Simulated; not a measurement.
Below is the output of a Python script on the DFT code, driven from Python that makes a single point in a Gaussian basis of CH8N2Si2, SMILES C=N[SiH](N)[SiH3]. Write a script that gives it. Use: r2scan0, cc-pVDZ basis, multiplicity 1.

```xyz
13

C    -1.2750    0.2030    1.8818
N    -0.2896   -0.3304    1.3684
Si   -0.2162   -0.3761   -0.3767
N     0.4867   -1.9535   -0.4941
Si    1.1404    1.2742   -1.3246
H    -1.4281    0.3174    2.9654
H    -2.1183    0.7075    1.2911
H    -1.5211   -0.3691   -0.9112
H     1.2384   -1.9908    0.1520
H    -0.2596   -2.5599    0.0062
H     2.5211    1.2343   -0.7572
H     1.2173    1.1561   -2.7729
H     0.5244    2.6526   -1.0131
```

Running `python energy.py` prints:
```text
crystal:
  periodic: [false, false, false]
  atoms:
    - { symbol: C, position_ang: [-1.275, 0.203, 1.8818] }
    - { symbol: "N", position_ang: [-0.2896, -0.3304, 1.3684] }
    - { symbol: Si, position_ang: [-0.2162, -0.3761, -0.3767] }
    - { symbol: "N", position_ang: [0.4867, -1.9535, -0.4941] }
    - { symbol: Si, position_ang: [1.1404, 1.2742, -1.3246] }
    - { symbol: H, position_ang: [-1.4281, 0.3174, 2.9654] }
    - { symbol: H, position_ang: [-2.1183, 0.7075, 1.2911] }
    - { symbol: H, position_ang: [-1.5211, -0.3691, -0.9112] }
    - { symbol: H, position_ang: [1.2384, -1.9908, 0.152] }
    - { symbol: H, position_ang: [-0.2596, -2.5599, 0.0062] }
    - { symbol: H, position_ang: [2.5211, 1.2343, -0.7572] }
    - { symbol: H, position_ang: [1.2173, 1.1561, -2.7729] }
    - { symbol: H, position_ang: [0.5244, 2.6526, -1.0131] }
basis:
  gaussian:
    orbitals: cc-pVDZ
hamiltonian:
  xc: r2scan0
output:
  forces: true

converged              True
free_energy_ev         -19897.52901546851
reference_energy_ev    -19897.52901546851
n_frozen               0
n_occupied             [28, 28]
n_virtual              [90, 90]
largest force 3.5623 eV/A, rms 1.055
   atom  mulliken  lowdin
0     C     0.062  -0.078
1     N    -0.333   0.105
2    Si     0.445  -0.057
3     N    -0.339   0.087
4    Si     0.094   0.151
5     H     0.040  -0.011
6     H     0.018  -0.001
7     H    -0.093  -0.065
8     H     0.110  -0.032
9     H     0.123   0.038
10    H    -0.038  -0.044
11    H    -0.038  -0.048
12    H    -0.050  -0.045
dipole (e A): [-0.2656  0.087   0.2014]
```

One script that gives this output:

Script `energy.py`:
```python
from dataclasses import dataclass

import dft
import numpy as np
import pandas as pd


@dataclass(frozen=True)
class Options:
    basis_set: str = "cc-pVDZ"
    xc: str = "r2scan0"


settings = Options()


def main() -> None:
    geometry = (
        dft.Crystal.molecule()
        .atom("C", (-1.275, 0.203, 1.8818))
        .atom("N", (-0.2896, -0.3304, 1.3684))
        .atom("Si", (-0.2162, -0.3761, -0.3767))
        .atom("N", (0.4867, -1.9535, -0.4941))
        .atom("Si", (1.1404, 1.2742, -1.3246))
        .atom("H", (-1.4281, 0.3174, 2.9654))
        .atom("H", (-2.1183, 0.7075, 1.2911))
        .atom("H", (-1.5211, -0.3691, -0.9112))
        .atom("H", (1.2384, -1.9908, 0.152))
        .atom("H", (-0.2596, -2.5599, 0.0062))
        .atom("H", (2.5211, 1.2343, -0.7572))
        .atom("H", (1.2173, 1.1561, -2.7729))
        .atom("H", (0.5244, 2.6526, -1.0131))
    )

    job = geometry.calculation()
    job = job.basis(gaussian=settings.basis_set).functional(settings.xc)
    job = job.forces()
    print(job.to_yaml())
    done = job.run(threads=1)
    r = done.report

    for key in ("converged", "free_energy_ev", "reference_energy_ev", "n_frozen", "n_occupied", "n_virtual"):
        print(f"{key:22s} {r[key]}")

    symbols = [site.symbol for site in geometry.cartesian_sites]
    forces = np.array(r["forces_ev_ang"])
    print("largest force", round(float(np.linalg.norm(forces, axis=1).max()), 4), "eV/A, rms", round(float(np.sqrt((forces ** 2).mean())), 4))

    charges = r["charge_distribution"]
    table = pd.DataFrame({"atom": symbols, "mulliken": charges["mulliken_charges_e"], "lowdin": charges["lowdin_charges_e"]})
    print(table.round(3).to_string())
    print("dipole (e A):", np.round(charges["dipole_moment_e_ang"], 4) + 0.0)


if __name__ == "__main__":
    main()
```

Reading the output:
- Total energies depend on the basis set; only differences at equal settings carry meaning.
- The geometry is a force-field or estimated start, not a minimum of this method, and the basis set is short of its limit.
- The Löwdin charges here are taken after orthogonalising the functions within each atom; they differ from plain Löwdin charges, and their signs can be unphysical.
- Finished in 12 s on 1 thread of Arm Neoverse V2, on a shared host, peak memory 0.38 GiB.
